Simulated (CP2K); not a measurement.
# GeH3 (SMILES [GeH3]) at UPBE0/TZV2P-MOLOPT-PBE0-GTH (core potential)

Aim: the energy change on altering one bond length of GeH3 at UPBE0/TZV2P-MOLOPT-PBE0-GTH (core potential), from 2 runs. 

The calculation is run with CP2K 2026.2.

1 further run of the same task is left out (set aside as unsound or not needed).

**1. The molecule**

The species is GeH3 (4 atoms), meant as a doublet with charge 0. SMILES: `[GeH3]`. The coordinates come from a PBE0-D4/def2-TZVP relaxation.

Bond lengths: Ge1–H2 1.539 Å, Ge1–H3 1.539 Å, Ge1–H4 1.539 Å. Angles: H2–Ge1–H3 111.1°, H2–Ge1–H4 111.1°, H3–Ge1–H4 111.1°.

**2. A single-point energy at UPBE0/TZV2P-MOLOPT-PBE0-GTH (core potential)**

run.inp

```
&global
 project run
 run_type ENERGY
 print_level MEDIUM
&end
&force_eval
 method QUICKSTEP
 &dft
  basis_set_file_name BASIS_MOLOPT_UZH
  basis_set_file_name BASIS_ADMM_UZH
  potential_file_name POTENTIAL_UZH
  multiplicity 2
  lsd T
  ! Quickstep
  &qs
   method GPW
   eps_default 1.0E-10
  &end
  ! plane-wave cutoff in Ry
  &mgrid
   cutoff 400
   rel_cutoff 50
   ngrids 4
  &end
  ! no periodic images
  &poisson
   periodic NONE
   poisson_solver MULTIPOLE
  &end
  &scf
   scf_guess ATOMIC
   eps_scf 1.0E-06
   max_scf 30
   &ot
    minimizer CG
    preconditioner FULL_ALL
   &end
   &outer_scf
    eps_scf 1.0E-06
    max_scf 5
   &end
  &end
  ! exchange and correlation
  &xc
   &xc_functional
    &pbe
     scale_x 0.75
     scale_c 1.0
    &end
   &end
   ! exact exchange
   &hf
    fraction 0.25
    &screening
     eps_schwarz 1.0E-09
    &end
    &memory
     max_memory 1050
    &end
   &end
  &end
  &auxiliary_density_matrix_method
   admm_type ADMMS
   exch_correction_func PBEX
  &end
  &print
   &moments
    periodic F
    reference COM
    max_moment 1
   &end
   &mo_cubes
    nlumo 3
    nhomo -1
    write_cube F
   &end
   &hirshfeld OFF
   &end
  &end
 &end
 ! structure
 &subsys
  &cell
   abc 8.9 9.4 8.8
   periodic NONE
  &end
  &coord
   Ge     0.214600    -0.125900    -0.249400
   H      1.055000     0.109600     1.018300
   H     -0.882800    -1.175900    -0.000100
   H     -0.386800     1.192200    -0.768800
  &end
  &topology
   &center_coordinates
   &end
  &end
  &kind Ge
   basis_set ORB TZV2P-MOLOPT-PBE0-GTH-q4
   basis_set AUX_FIT admm-tzp-q4
   potential GTH-PBE0-q4
  &end
  &kind H
   basis_set ORB TZV2P-MOLOPT-PBE0-GTH-q1
   basis_set AUX_FIT admm-tzp-q1
   potential GTH-PBE0-q1
  &end
 &end
&end
```

On the command line:

```sh
OMP_NUM_THREADS=1 cp2k.psmp -i run.inp -o run.out
```

What it wrote:

```text
CP2K| version string:                                       CP2K version 2026.2
[...]
 GLOBAL| Method name                                                        CP2K
[...]
 GLOBAL| Run type                                                         ENERGY
[...]
 DFT| Spin unrestricted (spin-polarized) Kohn-Sham calculation               UKS
 DFT| Multiplicity                                                             2
[...]
 DFT| Charge                                                                   0
[...]
 FUNCTIONAL| PBE:
 QS| Method:                                                                 GPW
[...]
 QS| Density cutoff [a.u.]:                                                200.0
[...]
 QS| Relative density cutoff [a.u.]:                                        25.0
[...]
                             - Atoms:                                          4
[...]
                             - Spherical basis functions:                     71
[...]
 Number of electrons:                                                          4
[...]
     1 OT CG       0.15E+00   10.3     0.09841800        -4.6272603872 -4.63E+00
[...]
    26 OT CG       0.20E+00   10.1     0.00000097        -5.6157981219 -1.06E-10
  *** SCF run converged in    26 steps ***
[...]
  Overlap energy of the core charge distribution:               0.00000132855778
  Self energy of the core charge distribution:                -12.69411025923420
  Core Hamiltonian energy:                                      3.33634739702027
  Hartree energy:                                               5.89260109200081
  Exchange-correlation energy:                                 -1.65706053640254
  Hartree-Fock Exchange energy:                                -0.49357714383556
  Total energy:                                                -5.61579812189342
[...]
                     Mulliken Population Analysis
 #  Atom  Element  Kind  Atomic population (alpha,beta) Net charge  Spin moment
       1     Ge       1         2.461850     1.541181    -0.003031     0.920669
       2     H        2         0.512539     0.486112     0.001349     0.026426
       3     H        2         0.512726     0.486273     0.001001     0.026453
       4     H        2         0.512885     0.486433     0.000682     0.026451
 # Total charge and spin        4.000000     3.000000    -0.000000     1.000000
[...]
  Dipole moment [Debye]
    X= -0.1265690E-01 Y=  0.6909039E-02 Z=  0.2297274E-01  Total=      0.0271234
[...]
 WARNING : did not converge in ot_eigensolver
 number of iterations          299  exceeded maximum
 current gradient / target gradient   4.4905107373898395E-004  /    1.0000000000000001E-005
[...]
 WARNING : did not converge in ot_eigensolver
 number of iterations          299  exceeded maximum
 current gradient / target gradient   4.3489551453169538E-004  /    1.0000000000000001E-005
[...]
 HOMO - LUMO gap [eV] :    7.053943
 ENERGY| Total FORCE_EVAL ( QS ) energy [hartree]             -5.615798121893425
[...]
```

Wall time 6.5 min (1 thread of Intel Xeon Platinum 8259CL at 2.50GHz (Skylake/Cascade Lake), shared host); peak memory 1 GiB.

**3. The distorted shape**

molecule.xyz

```xyz
4

Ge     0.304821    -0.323639    -0.171480
H      1.145221    -0.088139     1.096220
H     -0.792579    -1.373639     0.077820
H     -0.386800     1.192200    -0.768800
```

qs.inp

```
&GLOBAL
   PROJECT qs
   RUN_TYPE ENERGY
   PRINT_LEVEL MEDIUM
&END GLOBAL
&FORCE_EVAL
   METHOD QS
   &DFT
      BASIS_SET_FILE_NAME BASIS_MOLOPT_UZH
      BASIS_SET_FILE_NAME BASIS_ADMM_UZH
      POTENTIAL_FILE_NAME POTENTIAL_UZH
      MULTIPLICITY 2
      UNRESTRICTED_KOHN_SHAM T
      &QS
         METHOD GPW
         EPS_DEFAULT 1.0E-10
      &END QS
      &MGRID
         CUTOFF 400
         REL_CUTOFF 50
         NGRIDS 4
      &END MGRID
      &POISSON
         PERIODIC NONE
         POISSON_SOLVER MULTIPOLE
      &END POISSON
      &SCF
         SCF_GUESS ATOMIC
         EPS_SCF 1.0E-06
         MAX_SCF 30
         &OT
            MINIMIZER DIIS
            PRECONDITIONER FULL_ALL
         &END OT
         &OUTER_SCF
            EPS_SCF 1.0E-06
            MAX_SCF 8
         &END OUTER_SCF
      &END SCF
      &XC
         &XC_FUNCTIONAL
            &PBE
               SCALE_X 0.75
               SCALE_C 1.0
            &END PBE
         &END XC_FUNCTIONAL
         &HF
            FRACTION 0.25
            &SCREENING
               EPS_SCHWARZ 1.0E-09
            &END SCREENING
            &MEMORY
               MAX_MEMORY 1050
            &END MEMORY
         &END HF
      &END XC
      &AUXILIARY_DENSITY_MATRIX_METHOD
         ADMM_TYPE ADMMS
         EXCH_CORRECTION_FUNC PBEX
      &END AUXILIARY_DENSITY_MATRIX_METHOD
      &PRINT
         &MOMENTS
            PERIODIC F
            REFERENCE COM
            MAX_MOMENT 1
         &END MOMENTS
         &MO_CUBES
            NLUMO 5
            NHOMO -1
            WRITE_CUBE F
         &END MO_CUBES
         &HIRSHFELD OFF
         &END HIRSHFELD
      &END PRINT
   &END DFT
   &SUBSYS
      &CELL
         ABC 8.9 9.6 8.9
         PERIODIC NONE
      &END CELL
      &TOPOLOGY
         COORD_FILE_NAME molecule.xyz
         COORD_FILE_FORMAT XYZ
         &CENTER_COORDINATES
         &END CENTER_COORDINATES
      &END TOPOLOGY
      &KIND Ge
         BASIS_SET ORB TZV2P-MOLOPT-PBE0-GTH-q4
         BASIS_SET AUX_FIT admm-tzp-q4
         POTENTIAL GTH-PBE0-q4
      &END KIND
      &KIND H
         BASIS_SET ORB TZV2P-MOLOPT-PBE0-GTH-q1
         BASIS_SET AUX_FIT admm-tzp-q1
         POTENTIAL GTH-PBE0-q1
      &END KIND
   &END SUBSYS
&END FORCE_EVAL
```

On the command line:

```sh
OMP_NUM_THREADS=1 cp2k.psmp qs.inp > qs.out
```

What it wrote (excerpt; [...] marks lines left out):

```text
CP2K| version string:                                       CP2K version 2026.2
[...]
 GLOBAL| Method name                                                        CP2K
[...]
 GLOBAL| Run type                                                         ENERGY
[...]
 DFT| Spin unrestricted (spin-polarized) Kohn-Sham calculation               UKS
 DFT| Multiplicity                                                             2
[...]
 DFT| Charge                                                                   0
[...]
 FUNCTIONAL| PBE:
 QS| Method:                                                                 GPW
[...]
 QS| Density cutoff [a.u.]:                                                200.0
[...]
 QS| Relative density cutoff [a.u.]:                                        25.0
[...]
                             - Atoms:                                          4
[...]
                             - Spherical basis functions:                     71
[...]
 Number of electrons:                                                          4
[...]
     1 OT DIIS     0.15E+00    8.6     0.09619829        -4.6392619154 -4.64E+00
[...]
     4 OT DIIS     0.15E+00    8.9     0.00000073        -5.6031079653 -5.54E-10
  *** SCF run converged in     4 steps ***
[...]
  Overlap energy of the core charge distribution:               0.00000089067504
  Self energy of the core charge distribution:                -12.69411025923420
  Core Hamiltonian energy:                                      3.24515627117390
  Hartree energy:                                               5.95662922772317
  Exchange-correlation energy:                                 -1.62825533695325
  Hartree-Fock Exchange energy:                                -0.48252875868386
  Total energy:                                                -5.60310796529919
[...]
                     Mulliken Population Analysis
 #  Atom  Element  Kind  Atomic population (alpha,beta) Net charge  Spin moment
       1     Ge       1         2.446762     1.561491    -0.008252     0.885271
       2     H        2         0.515744     0.481458     0.002798     0.034286
       3     H        2         0.515944     0.481669     0.002387     0.034276
[...]
  Dipole moment [Debye]
    X=  0.1083022E+00 Y= -0.2927903E+00 Z=  0.1734755E+00  Total=      0.3571404
[...]
 HOMO - LUMO gap [eV] :    6.346397
 ENERGY| Total FORCE_EVAL ( QS ) energy [hartree]             -5.603107965299186
[...]
```

It took 5.3 min on 1 thread of Intel Xeon Platinum 8259CL at 2.50GHz (Skylake/Cascade Lake), shared host; peak memory 1 GiB.

**4. Outcome**

Level: UPBE0/TZV2P-MOLOPT-PBE0-GTH (core potential).

```
                                                          quantity        value
                                         first shape: total energy  -5.61580 Eh
                                        first shape: dipole moment       0.03 D
                   first shape: HOMO energy (highest over α and β)     -6.30 eV
                    first shape: LUMO energy (lowest over α and β)     -2.52 eV
                                                 first shape: ⟨S²⟩        0.753
                                     distorted shape: total energy  -5.60311 Eh
                                    distorted shape: dipole moment       0.36 D
               distorted shape: HOMO energy (highest over α and β)     -6.37 eV
                distorted shape: LUMO energy (lowest over α and β)     -2.65 eV
                                             distorted shape: ⟨S²⟩        0.752
energy change with the Ge1–H4 bond stretched from 1.539 to 1.770 Å     0.345 eV
```

With the Ge1–H4 bond stretched from 1.539 to 1.770 Å the energy rises by 0.35 eV (8.0 kcal/mol).
